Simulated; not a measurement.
# PtSe2N2: the cost of one run

Computed with an electronic-structure code (DFT PBE+D3(BJ), scalar-relativistic, plane waves, PAW, unless a step's input says otherwise).

4 further runs of the same task are left out: 1 that didn't finish, 3 set aside as unsound or not needed.

**1. Starting point**

The structure is trigonal, space group P-3m1 (No. 164). Conventional cell: a = 3.489 Å, b = 3.489 Å, c = 32.000 Å, α = 90.00°, β = 90.00°, γ = 120.00°. Pt (site symmetry -3m) has 6 Se at 2.50 Å in its first shell of neighbours. Around Se (site symmetry 3m) lie 3 Pt at 2.50 Å.

Coordinates:

```
CELL_PARAMETERS angstrom
3.48853 0.00000 0.00000
-1.74427 3.02116 0.00000
0.00000 0.00000 32.00000
ATOMIC_POSITIONS crystal
Pt 0.00000 0.00000 0.50000
Se 0.33333 0.66667 0.54623
Se 0.66667 0.33333 0.45377
```

**5. Plan of the scan**

Atoms count from 1 in the order of the input.

N2 is moved over the surface cell; relaxed at each place: the height of the adsorbate's atoms; substrate rigid; the origin of the map has the adsorbate above Se2.

The axes are (1) position of N4 along the first surface vector, from above Se2: 6 values from 0.000 to 0.833, periodic; (2) position of N4 along the second surface vector, from above Se2: 6 values from 0.000 to 0.833, periodic.

Relaxed at each point: the height of the adsorbate's atoms; substrate rigid. Points are written as (first, second).

The two vectors of the plane (Å): (3.706, 0.000, 0.000); (-1.853, 3.210, 0.000).

(The set-up runs are not shown.)

**6. Point (0/6, 0/6) of the map's two axes**

The input, input.yaml:

```yaml
crystal:
  lattice:
    - [3.7062872862, 0.0, 0.0]
    - [-1.8531436431, 3.2097389436, 0.0]
    - [0.0, 0.0, 19.2499254144]
  atoms:
    - { symbol: Pt, position: [0.0, 0.0, 0.2766225111] }
    - { symbol: Se, position: [0.3333333333, 0.6666666667, 0.3454520094] }
    - { symbol: Se, position: [0.6666666667, 0.3333333333, 0.2077930129] }
    - { symbol: "N", position: [0.3333333333, 0.6666666667, 0.4555823062] }
    - { symbol: "N", position: [0.3333333333, 0.6666666667, 0.5127253847] }
basis:
  ecutwfc: 420
kpoints:
  mp_grid: { grid: [9, 9, 1] }
hamiltonian:
  xc: pbe
  pseudopotentials: { kind: paw, paw: { folder: soft_1 } }
  dispersion: d3bj
scf:
  occupations: { method: gaussian, width: 0.05 }
output:
  forces: true
  eigenvalues: true
relax:
  adjacent_minimum: "off"
  f_tol: 0.025
  max_steps: 16
  constraints: [{ sites: [0, 1, 2] }, { sites: [3, 4], fix: xy }]
efield:
  axis: 3
  dipole_correction: true
  ramp_width: 0.04
```

Started as:

```bash
dft run input.yaml --threads 1 --pin off --max-ram 3072MiB --backend cpu --events-out ev --progress --plain --runs-dir out
```

**Question.** How long does this run take on 1 thread of Arm Neoverse V2, shared host, and how much memory does it need?

About 2.3 min, with a peak of 0.45 GiB.
